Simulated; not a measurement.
# Ca: candidate structures, part 2 of 4

Which of 2 starting structures gives the lowest energy for Ca? Each is relaxed alike.

DFT PBE, scalar-relativistic, plane waves, PAW.

**4. Second relaxation (candidate A)**

Input file input.yaml:

```yaml
crystal:
  lattice:
    - [1.9515275765, 1.1267149716, 9.6329653418]
    - [-1.9515275765, 1.1267149716, 9.6329653418]
    - [0.0, -2.2534299432, 9.6329653418]
  atoms:
    - { symbol: Ca, position: [0.0, 0.0, 0.0] }
    - { symbol: Ca, position: [0.2224208206, 0.2224208206, 0.2224208206] }
    - { symbol: Ca, position: [0.7775791794, 0.7775791794, 0.7775791794] }
basis:
  ecutwfc: 420
kpoints:
  mp_grid: { grid: [15, 15, 15] }
hamiltonian:
  xc: pbe
scf:
  occupations: { method: gaussian, width: 0.1 }
output:
  forces: true
  stress: true
  eigenvalues: true
relax:
  adjacent_minimum: "off"
  f_tol: 0.01
  max_steps: 80
  cell: { stress_tol: 0.05 }
```

Standard output:

```text
Warning: RAYON_NUM_THREADS=1 ignored (pool sized by the plan → 1); use --threads N
basis.fft_grid_basis auto: the FFT boxes are laid along the combinations [[1, 0, -1], [0, 1, -1], [0, 0, 1]] of the cell's own vectors, 3.903, 3.903 and 9.893 Å long. The dense box has 27×27×72 points. Along the cell's own vectors, as sized, it would have 72×72×72, 7.11 times as many. Of the 12 symmetry operations that the crystal satisfies within crystal.symmetry.tolerance (time reversal apart; of a slab, those that keep its plane) the dense box along the cell's own vectors carries 12, and the one as laid loses 8 of those. basis.fft_grid_basis: typed keeps the cell's own vectors: state it where this run's energies or levels are differenced outside the engine with another run's, or held beside a run that keeps those vectors.
Engine: dft, aarch64-unknown-linux-gnu
Pseudopotentials: kind: paw
Pseudopotential: Ca, paw, valence charge 10, recommended cutoff 420 eV (normal), Ca.paw
Functional definition: PBE
  parameter kappa = 0.804
  parameter beta = 0.06672455060314922
  exchange = pbe_x(kappa = kappa, mu = beta*pi^2/3)
  correlation = pbe_c(beta = beta)
Crystal: 3 atoms, lattice volume = 127.087 Å³
Basis set: ecut = 420 eV, 2517 PW (Γ), FFT grids on a1−a3, a2−a3, a3, exchange–correlation on 54×54×144 points (8 copies of the dense FFT grid, shifted against one another)
Bands: 19, of which v1, the nominal top of the filled ones, is band 15 counted from 1 (14 counted from 0)
Symmetry: 12 space group operations
Space group: R-3m (ITA 166), of the structure as read, at distance tolerance 5.0e-5 Å
k-points: 344 of 3375
Non-local potential: Ca, projectors of the file, l = 0: 3, l = 1: 2, l = 2: 2
PAW form: soft (Blöchl's): semilocal exchange-correlation on the pseudo side does not see the compensation charge
PAW one-centre angular grid: Ca, 110 points (default); XC on 64 Gauss nodes
Initial density: superposition of atomic densities (neutral atoms: chi_scale 0, normalization atom), corrected by the library's trained network
Initial wavefunctions: pseudopotential atomic-orbital guess
Functional: x = pbe(κ = 0.804, μ = 0.2195149727645171), c = pbe(β = 0.06672455060314922)
SCF iter   1: F=—  HF=-5450.579560 eV  |F-HF|=—  |Δ(HF+E_count)|=         —  Δρ=1.36e-3  dr2=5.88e-3  ethr=1.77e-3  ⟨swp⟩=6.4  Hψ=33127  notcnv=0
preconditioner: auto → Kerker (q_TF=auto, 2.145 Å⁻¹)  [metal: Δε(μ)=0.003 eV  Ē_g=2.196 eV  σ=0.100 eV  W_gap=0.02  n_scr=24 (ndim 8)  ℏωp=8.1 eV  f_vac=0.000  D(μ)=3.90/eV (n_scr^D=30)]
SCF iter   2: F=—  HF=-5450.580689 eV  |F-HF|=—  |Δ(HF+E_count)|=   1.13e-3  Δρ=8.68e-4  dr2=2.21e-3  ethr=1.96e-5  ⟨swp⟩=1.8  Hψ=9861  notcnv=0
SCF iter   3: F=—  HF=-5450.580579 eV  |F-HF|=—  |Δ(HF+E_count)|=   1.10e-4  Δρ=2.54e-4  dr2=2.00e-4  ethr=7.37e-6  ⟨swp⟩=1.0  Hψ=6549  notcnv=0
SCF iter   4: F=—  HF=-5450.580541 eV  |F-HF|=—  |Δ(HF+E_count)|=   3.79e-5  Δρ=4.53e-5  dr2=3.47e-6  ethr=6.66e-7  ⟨swp⟩=2.0  Hψ=7305  notcnv=0
SCF iter   5: F=—  HF=-5450.580541 eV  |F-HF|=—  |Δ(HF+E_count)|=   1.35e-7  Δρ=1.09e-5  dr2=2.06e-7  ethr=1.16e-8  ⟨swp⟩=2.3  Hψ=8838  notcnv=0
SCF iter   6: F=-5450.580541 eV  HF=-5450.580541 eV  |F-HF|=9.22e-9  |Δ(HF+E_count)|=   8.77e-8  Δρ=3.30e-6  dr2=2.37e-8  ethr=3.33e-10  ⟨swp⟩=5.8  Hψ=30875  notcnv=0
SCF 1 converged in 6 iterations: F = -5450.580541 eV  dr2 = 2.37e-8
relax step   1: F+E_penalty+E_count = -5450.58054092 eV  Δ(F+E_penalty+E_count) = +0.000e0 eV  max|allowed force component| = 8.050e-4 eV/Å  Δτ_max = 0.0000 Å  P = -0.007 GPa  Ω = 127.087 Å³  (6 SCF iters, dr2 threshold 1.00e-7 eV, accepted)
Initial density: handed on by an earlier stage of this run
Initial wavefunctions: pseudopotential atomic-orbital guess (no wavefunctions were taken with the density)
iter 1 solved again at ethr=1.83e-7 eV; its pass at ethr=3.10e-3 eV (dr2=5.50e-5 eV) is discarded
SCF iter   1: F=—  HF=-5450.580543 eV  |F-HF|=—  |Δ(HF+E_count)|=         —  Δρ=3.33e-6  dr2=1.86e-8  ethr=1.83e-7  ⟨swp⟩=3.3  Hψ=50992  notcnv=0
eigensolver tolerance schedule: the retry pair's looser diagonalisation over-reported the residual by 2963.84 of it (diagonalisation noise at 0.21 of the residual, at the tolerance the schedule requests for it); recorded, not acted on — ethr = c·dr2/N_el stays at c = 1.0e-1
preconditioner: auto → Kerker (q_TF=auto, 2.145 Å⁻¹)  [metal: Δε(μ)=0.002 eV  Ē_g=2.189 eV  σ=0.100 eV  W_gap=0.01  n_scr=24 (ndim 8)  ℏωp=8.1 eV  f_vac=0.000  D(μ)=3.92/eV (n_scr^D=30)]
SCF iter   2: F=—  HF=-5450.580541 eV  |F-HF|=—  |Δ(HF+E_count)|=   2.14e-6  Δρ=1.97e-6  dr2=1.02e-8  ethr=6.19e-11  ⟨swp⟩=2.6  Hψ=12227  notcnv=0
SCF iter   3: F=—  HF=-5450.580541 eV  |F-HF|=—  |Δ(HF+E_count)|=  5.33e-10  Δρ=8.87e-7  dr2=1.39e-9  ethr=3.40e-11  ⟨swp⟩=2.9  Hψ=11062  notcnv=0
SCF iter   4: F=—  HF=-5450.580541 eV  |F-HF|=—  |Δ(HF+E_count)|=  8.19e-12  Δρ=3.47e-7  dr2=2.65e-10  ethr=4.65e-12  ⟨swp⟩=1.0  Hψ=6536  notcnv=0
SCF iter   5: F=-5450.580541 eV  HF=-5450.580541 eV  |F-HF|=1.46e-11  |Δ(HF+E_count)|=  1.82e-11  Δρ=7.55e-8  dr2=2.04e-11  ethr=1.00e-12  ⟨swp⟩=5.1  Hψ=31310  notcnv=0
SCF 2 converged in 5 iterations: F = -5450.580541 eV  dr2 = 2.04e-11
relax step   2: F+E_penalty+E_count = -5450.58054093 eV  Δ(F+E_penalty+E_count) = -9.268e-9 eV  max|allowed force component| = 8.432e-4 eV/Å  Δτ_max = 0.0000 Å  P = -0.007 GPa  Ω = 127.087 Å³  stress off target by 7.00e-3 GPa  SCF on the basis re-selected at this cell (its energy is not comparable with the rows above)  (5 SCF iters)
basis re-selected at this cell: Δ(F+E_penalty+E_count) = -9.268e-9 eV, ΔP = -0.000 GPa vs the last step (what re-selecting the basis moved, of the pressure what is left beyond the Pulay correction that the steps carried, after the strain that the cell walked since its last selection, with what the two solves' SCF thresholds leave and, on support functions, any second-order correction that the steps lacked; it is no measure of the basis error at this ecutwfc). This SCF's stress stands 7.00e-3 GPa from its target on what of the cell is left free (relax.cell.stress_tol is 5.00e-2 GPa) and its largest allowed force component is 8.43e-4 eV/Å (relax.f_tol is 1.00e-2 eV/Å): within both
SCF converged after 5 iterations
Free energy (F): -5450.580541 eV
Harris-Foulkes:  -5450.580541 eV  (|F-HF|=1.46e-11)
Internal energy: -5450.560920 eV  (E = F + TS)
E sigma→0 (E₀):  -5450.570731 eV
Entropy (-TS):   -0.019621 eV (-6.540 meV/atom)
Fermi energy:    4.960821 eV
--- Per-component energies (eV) ---
  E_band       = -526.631766
  E_kinetic    = 826.431993
  E_local      = -2549.615332  (includes V_loc(G=0)·N_el)
  E_nonlocal   = 190.968948
  E_hartree    = 853.521294
  E_xc         = -407.616152
  E_vxc        = -508.061478  (∫ρ·V_xc dr)
  E_paw        = -2574.719959  (= ΣΔE_a)
  E_vpaw       = -193.398370  (= ΣTr[D̂ρ^β])
  E_aug_tail   = -0.000018  (compensation charges beyond the density's cutoff)
  E_ewald      = -1789.531694
  E_smearing   = -0.019621  (= −TS)
  E_closure    = 0.000000  (closes the sum)
  Σ components = -5450.580541   (vs F -5450.580541, Δ=0.00e0)
--- Forces (eV/Å), atoms counted from 1 ---
  atom   1  Ca     0.00000000    -0.00000000    -0.00000000
  atom   2  Ca     0.00000000     0.00000000    -0.00084315
  atom   3  Ca     0.00000000    -0.00000000     0.00084315
  max |Σ_I F_I| component: 6.47e-32 eV/Å
--- Stress (GPa, compression-positive) ---
       -0.006995       0.000000       0.000000
        0.000000      -0.006995      -0.000000
       -0.000000      -0.000000      -0.006627
  P = ⅓ Tr σ = -0.0069 GPa (-0.069 kbar)
--- Band table (eV; the first three rows and the last of 344) ---
  k-point 0: bands = ["-37.1168", "-37.1096", "-37.0935", "-18.1312", "-18.1216", "-18.0513", "-18.0513", "-18.0452", "-18.0452", "-18.0264", "-18.0264", "-18.0249", "0.9011", "2.6045", "2.6081", "5.7786", "5.7848", "7.1833", "7.1833"]
  k-point 1: bands = ["-37.1163", "-37.1093", "-37.0931", "-18.1310", "-18.1203", "-18.0554", "-18.0526", "-18.0493", "-18.0463", "-18.0310", "-18.0273", "-18.0256", "0.9698", "2.5994", "2.7336", "5.7360", "5.8349", "7.0885", "7.1032"]
  k-point 2: bands = ["-37.1149", "-37.1084", "-37.0921", "-18.1301", "-18.1180", "-18.0662", "-18.0608", "-18.0562", "-18.0495", "-18.0436", "-18.0299", "-18.0276", "1.1732", "2.7101", "2.9753", "5.7063", "5.8826", "6.8396", "6.8912"]
  k-point 343: bands = ["-37.1154", "-37.1106", "-37.0928", "-18.1574", "-18.0678", "-18.0575", "-18.0565", "-18.0544", "-18.0436", "-18.0426", "-18.0307", "-18.0282", "1.4064", "1.4463", "3.9706", "4.7299", "6.7250", "6.7979", "7.0859"]
--- Relaxed structure (1 steps of the walk, 1 accepted, 1 SCFs on fresh bases) ---
  F+E_penalty+E_count = -5450.58054093 eV   max|allowed force component| = 8.432e-4 eV/Å   (the final SCF, on the basis selected at the relaxed cell)
  cell:  # Å, volume = 127.0867 Å³
    - [1.9515275764798619, 1.1267149716116267, 9.6329653418]
    - [-1.9515275764798619, 1.1267149716116267, 9.6329653418]
    - [0.0, -2.2534299432232534, 9.6329653418]
  atoms:
    - { symbol: Ca, position: [0.0, 0.0, 0.0] }
    - { symbol: Ca, position: [0.2224208206, 0.2224208206, 0.2224208206] }
    - { symbol: Ca, position: [0.7775791794, 0.7775791794, 0.7775791794] }
```

It took 85 s on 1 thread of an Arm CPU, shared host; peak memory 0.92 GiB.

The steps of the relaxation:

| step | energy from step 1 (eV/cell) | largest force component (eV/Å) | pressure (GPa) | volume (Å³) |
| --- | --- | --- | --- | --- |
| 1 | 0.0000 | 0.0008 | -0.01 | 127.09 |
| 2 | 0.0000 | 0.0008 | -0.01 | 127.09 |

Step 1 is the start. Step 2 repeats the geometry before it on a plane-wave basis chosen anew for that cell, so its energy need not be comparable with the rows above.

Lengths and angles in the start's conventional setting:

|  | before | after | change |
| --- | --- | --- | --- |
| a (Å) | 3.903 | 3.903 | 0.0 % |
| b (Å) | 3.903 | 3.903 | 0.0 % |
| c (Å) | 28.899 | 28.899 | 0.0 % |
| volume (Å³/atom) | 42.36 | 42.36 | 0.0 % |
| shortest distance (Å) | 3.903 | 3.903 | 0.0 % |
| space group (0.01 Å) | R-3m | R-3m | same |

The run keeps the 12 symmetry operations of the start, so it could not have lowered the symmetry.

**5. Candidate B: iodine type (Cmce, No. 64)**

Symmetry: Cmce, No. 64, orthorhombic system. The conventional cell has a = 7.420 Å, b = 4.904 Å, c = 10.002 Å, α = 90.00°, β = 90.00°, γ = 90.00°. Around Ca (site symmetry m) lie 1 Ca at 2.76 Å.

```cif
data_structure
_symmetry_space_group_name_H-M 'P 1'
_symmetry_Int_Tables_number 1
_cell_length_a 4.4469
_cell_length_b 4.4469
_cell_length_c 10.0020
_cell_angle_alpha 90.000
_cell_angle_beta 90.000
_cell_angle_gamma 66.923
_cell_volume 181.96
loop_
_atom_site_label
_atom_site_type_symbol
_atom_site_fract_x
_atom_site_fract_y
_atom_site_fract_z
_atom_site_occupancy
Ca1 Ca 0.85000 0.15000 0.11700 1
Ca2 Ca 0.65000 0.35000 0.61700 1
Ca3 Ca 0.15000 0.85000 0.88300 1
Ca4 Ca 0.35000 0.65000 0.38300 1
```

**6. Quick check of gap, pressure and forces (candidate B)**

Input file input.yaml:

```yaml
crystal:
  lattice:
    - [3.7098585194, -2.451932681, 0.0]
    - [3.7098585194, 2.451932681, 0.0]
    - [0.0, 0.0, 10.0020444714]
  atoms:
    - { symbol: Ca, position: [0.85, 0.15, 0.117] }
    - { symbol: Ca, position: [0.65, 0.35, 0.617] }
    - { symbol: Ca, position: [0.15, 0.85, 0.883] }
    - { symbol: Ca, position: [0.35, 0.65, 0.383] }
basis:
  ecutwfc: 420
kpoints:
  mp_grid: { grid: [4, 4, 2] }
hamiltonian:
  xc: pbe
scf:
  occupations: { method: gaussian, width: 0.1 }
  lower_state_search: "off"
output:
  forces: true
  stress: true
  eigenvalues: true
```

Standard output, cut to the lines that bear on the results:

```text
Warning: RAYON_NUM_THREADS=1 ignored (pool sized by the plan → 1); use --threads N
[...]
[... 3 set-up lines as earlier in the session ...]
[...]
Crystal: 4 atoms, lattice volume = 181.964 Å³
Basis set: ecut = 420 eV, 3605 PW (Γ), exchange–correlation on 60×60×144 points (8 copies of the dense FFT grid, shifted against one another)
[...]
  atom   1  Ca    -0.00000000     1.42732201     1.46071221
  atom   2  Ca     0.00000000    -1.42732201     1.46071221
  atom   3  Ca     0.00000000    -1.42732201    -1.46071221
  atom   4  Ca    -0.00000000     1.42732201    -1.46071221
[...]
--- Stress (GPa, compression-positive) ---
       -6.498136       0.000000       0.000000
        0.000000       0.501786       0.000000
        0.000000       0.000000       6.291741
  P = ⅓ Tr σ = 0.0985 GPa (0.985 kbar)
--- Band table (eV; the first three rows and the last of 14) ---
[... band rows left out ...]
[...]
```

Wall time 3.5 s (1 thread of an Arm CPU, shared host); peak memory 0.42 GiB.

Read-out: pressure 0.1 GPa, largest force 2.04 eV/Å, gap on this mesh none (metal). Stress or forces are large, so a loose relaxation on a coarse mesh comes first.

(Part 2 of 4 ends here.)
